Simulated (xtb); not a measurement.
# One shape, several levels: triplet SnF4

We compute a comparison of 3 runs (GFN0-xTB, GFN1-xTB, GFN2-xTB) of triplet SnF4. 

The results are computed with xtb 6.7.1.

5 further runs of the same task are left out: 5 set aside as unsound or not needed.

## 1. The structure to begin with

The species is SnF4 (5 atoms), meant as a triplet with charge 0. SMILES of the parent species: `[F][Sn]([F])([F])[F]`. Geometry: a GFN2-xTB relaxation, a rough one for these elements and not checked as a minimum. That shape belongs to the parent species and isn't relaxed for this state.

Bond lengths: Sn1–F2 1.915 Å, Sn1–F3 1.915 Å, Sn1–F4 1.915 Å, Sn1–F5 1.915 Å. Angles: F2–Sn1–F3 109.5°, F2–Sn1–F4 109.5°, F2–Sn1–F5 109.4°, F3–Sn1–F4 109.4°, F3–Sn1–F5 109.5°, F4–Sn1–F5 109.5°.

## 2. Energy and gradient at GFN0-xTB (run 1)

Contents of struc.xyz:

```xyz
5
SnF4
Sn     0.000020     0.000320     0.000390
F      0.010500    -0.019090     1.915570
F      1.801860     0.011010    -0.648980
F     -0.909900     1.567510    -0.619170
F     -0.902480    -1.559760    -0.647810
```

Run with:

```bash
$ xtb struc.xyz --grad --chrg 0 --uhf 2 --gfn 0 > xtb.out 2> xtb.err
```

Output:

```text
* xtb version 6.7.1
[...]
          :  # basis functions                  26          :
[...]
          :  # electrons                        32          :
[...]
 Zeroth order Hamiltonian       ...        0 min,  0.000 sec ( 19.718%)
[...]
         ::                     SUMMARY                     ::
         :::::::::::::::::::::::::::::::::::::::::::::::::::::
         :: total energy             -17.616419695993 Eh    ::
         :: gradient norm              0.205991870430 Eh/a0 ::
         :: HOMO-LUMO gap              3.520238497789 eV    ::
         ::.................................................::
         :: H0 energy                -17.496339509855 Eh    ::
         :: repulsion energy           0.019821975526 Eh    ::
         :: electrostat energy        -0.138944991429 Eh    ::
         :: -> Gsolv                   0.000000000000 Eh    ::
         ::    -> Gsasa                0.000000000000 Eh    ::
         ::    -> Gshift               0.000000000000 Eh    ::
         :: dispersion energy         -0.000957170234 Eh    ::
         :: short-range corr.          0.000000000000 Eh    ::
         :: add. restraining           0.000000000000 Eh    ::
         :: total charge               0.000000000000 e     ::
         :::::::::::::::::::::::::::::::::::::::::::::::::::::
[...]
        17        1.0000           -0.2544888              -6.9250 (HOMO)
        18                         -0.1251224              -3.4048 (LUMO)
[...]
     #   Z          covCN         q      C6AA      α(0)
     1  50 Sn       2.838     0.948   347.160    36.744
     2   9 F        0.710    -0.237    11.684     3.939
     3   9 F        0.710    -0.237    11.684     3.939
     4   9 F        0.710    -0.237    11.684     3.939
     5   9 F        0.710    -0.237    11.684     3.938
[...]
     #   Z sym  total        # sym  WBO       # sym  WBO       # sym  WBO
 ---------------------------------------------------------------------------
     1  50 Sn   3.099 --     5 F    0.775     4 F    0.775     3 F    0.775
                             2 F    0.774
     2   9 F    0.941 --     1 Sn   0.774
     3   9 F    0.941 --     1 Sn   0.775
     4   9 F    0.941 --     1 Sn   0.775
     5   9 F    0.941 --     1 Sn   0.775
 ---------------------------------------------------------------------------
[...]
          | TOTAL ENERGY              -17.616419695993 Eh   |
          | GRADIENT NORM               0.205991870430 Eh/α |
          | HOMO-LUMO GAP               3.520238497789 eV   |
           -------------------------------------------------
[...]
```

Standard error:

```text
normal termination of xtb
```

Run time: 0.03 s. Hardware: 1 thread of AMD EPYC 9R45 (Zen 5), shared host.

## 3. Energy and gradient at GFN1-xTB (run 2)

Contents of xcontrol:

```
$chrg 0
$spin 2
$end
```

Contents of start.xyz:

```xyz
5

Sn     0.000020     0.000320     0.000390
F      0.010500    -0.019090     1.915570
F      1.801860     0.011010    -0.648980
F     -0.909900     1.567510    -0.619170
F     -0.902480    -1.559760    -0.647810
```

Run with:

```bash
$ xtb start.xyz --grad --input xcontrol --gfn 1 > xtb.out 2> xtb.err
```

Output:

```text
* xtb version 6.7.1
[...]
          :  # basis functions                  26          :
[...]
          :  # electrons                        32          :
[...]
          :  Hamiltonian                  GFN1-xTB          :
[...]
          :  net charge                          0          :
          :  unpaired electrons                  2          :
[...]
   *** convergence criteria satisfied after 23 iterations ***
[...]
         ::                     SUMMARY                     ::
         :::::::::::::::::::::::::::::::::::::::::::::::::::::
         :: total energy             -22.938655418235 Eh    ::
         :: gradient norm              0.108194880272 Eh/a0 ::
         :: HOMO-LUMO gap              8.382845338731 eV    ::
         ::.................................................::
         :: SCC energy               -22.945068499266 Eh    ::
         :: -> electrostatic           0.034587904108 Eh    ::
         :: repulsion energy           0.007351625671 Eh    ::
         :: dispersion energy         -0.000938544640 Eh    ::
         :: halogen bond corr.         0.000000000000 Eh    ::
         :: add. restraining           0.000000000000 Eh    ::
         :: total charge               0.000000000055 e     ::
         :::::::::::::::::::::::::::::::::::::::::::::::::::::
[...]
        17        1.0000           -0.4625565             -12.5868 (HOMO)
        18                         -0.1544926              -4.2040 (LUMO)
[...]
     #   Z sym  total        # sym  WBO       # sym  WBO       # sym  WBO
 ---------------------------------------------------------------------------
     1  50 Sn   2.379 --     4 F    0.595     3 F    0.595     2 F    0.595
                             5 F    0.595
     2   9 F    0.893 --     1 Sn   0.595
     3   9 F    0.893 --     1 Sn   0.595
     4   9 F    0.893 --     1 Sn   0.595
     5   9 F    0.893 --     1 Sn   0.595
 ---------------------------------------------------------------------------
[...]
          | TOTAL ENERGY              -22.938655418235 Eh   |
          | GRADIENT NORM               0.108194880272 Eh/α |
          | HOMO-LUMO GAP               8.382845338731 eV   |
           -------------------------------------------------
[...]
```

Standard error:

```text
normal termination of xtb
```

Run time: 0.026 s. Hardware: 1 thread of AMD EPYC 9R45 (Zen 5), shared host.

## 4. Energy and gradient at GFN2-xTB (run 3)

Contents of geom.xyz:

```xyz
5
start
Sn     0.000020     0.000320     0.000390
F      0.010500    -0.019090     1.915570
F      1.801860     0.011010    -0.648980
F     -0.909900     1.567510    -0.619170
F     -0.902480    -1.559760    -0.647810
```

Run with:

```bash
$ xtb geom.xyz --grad --json --gfn 2 --uhf 2 | tee run.log
```

Output, shortened:

```text
* xtb version 6.7.1
[...]
          :  # basis functions                  26          :
[...]
          :  # electrons                        32          :
[...]
          :  Hamiltonian                  GFN2-xTB          :
[...]
          :  net charge                          0          :
          :  unpaired electrons                  2          :
[...]
   *** convergence criteria satisfied after 35 iterations ***
[...]
         ::                     SUMMARY                     ::
         :::::::::::::::::::::::::::::::::::::::::::::::::::::
         :: total energy             -20.944791290855 Eh    ::
         :: gradient norm              0.170893461035 Eh/a0 ::
         :: HOMO-LUMO gap              6.955501692551 eV    ::
         ::.................................................::
         :: SCC energy               -20.951473483875 Eh    ::
         :: -> isotropic ES           -0.016172826763 Eh    ::
         :: -> anisotropic ES          0.000318565472 Eh    ::
         :: -> anisotropic XC         -0.004564426377 Eh    ::
         :: -> dispersion             -0.002315721979 Eh    ::
         :: repulsion energy           0.006682193020 Eh    ::
         :: add. restraining           0.000000000000 Eh    ::
         :: total charge               0.000000000000 e     ::
         :::::::::::::::::::::::::::::::::::::::::::::::::::::
[...]
        17        1.0000           -0.4077288             -11.0949 (HOMO)
        18                         -0.1521188              -4.1394 (LUMO)
[...]
molecular dipole:
                 x           y           z       tot (Debye)
 q only:        0.000       0.000       0.001
   full:        0.000       0.001       0.001       0.003
molecular quadrupole (traceless):
[...]
          | TOTAL ENERGY              -20.944791290855 Eh   |
          | GRADIENT NORM               0.170893461035 Eh/α |
          | HOMO-LUMO GAP               6.955501692551 eV   |
           -------------------------------------------------
[...]
```

Standard error:

```text
normal termination of xtb
```

It took 0.034 s on 1 thread of AMD EPYC 9R45 (Zen 5), shared host.

## 5. Overview of the runs

| run | level | energy (Eh) | dipole moment (D) | HOMO energy (eV) | LUMO energy (eV) | wall time |
| --- | --- | --- | --- | --- | --- | --- |
| 1 | GFN0-xTB | -17.616420 | 0.00 | -6.92 | -3.40 | 0.03 s |
| 2 | GFN1-xTB | -22.938655 | 0.00 | -12.59 | -4.20 | 0.026 s |
| 3 | GFN2-xTB | -20.944791 | 0.00 | -11.09 | -4.14 | 0.034 s |

## 6. Summary of results

| quantity | value |
| --- | --- |
| run 3: total energy | -20.94479 Eh |
| run 3: dipole moment | 0.00 D |
| run 3: HOMO energy (partly filled) | -11.09 eV |
| run 3: LUMO energy | -4.14 eV |
| run 3: dispersion energy | -6.08 kJ/mol |
| run 3: largest force on an atom | 4.396 eV/Å |
| run 3: mean polarisability (D4 model) | 53.0 bohr³ |

What this shows: Force-field and semi-empirical energies have zeros of their own, so their totals don't compare. All runs together took 0.09 s, the longest 0.034 s.
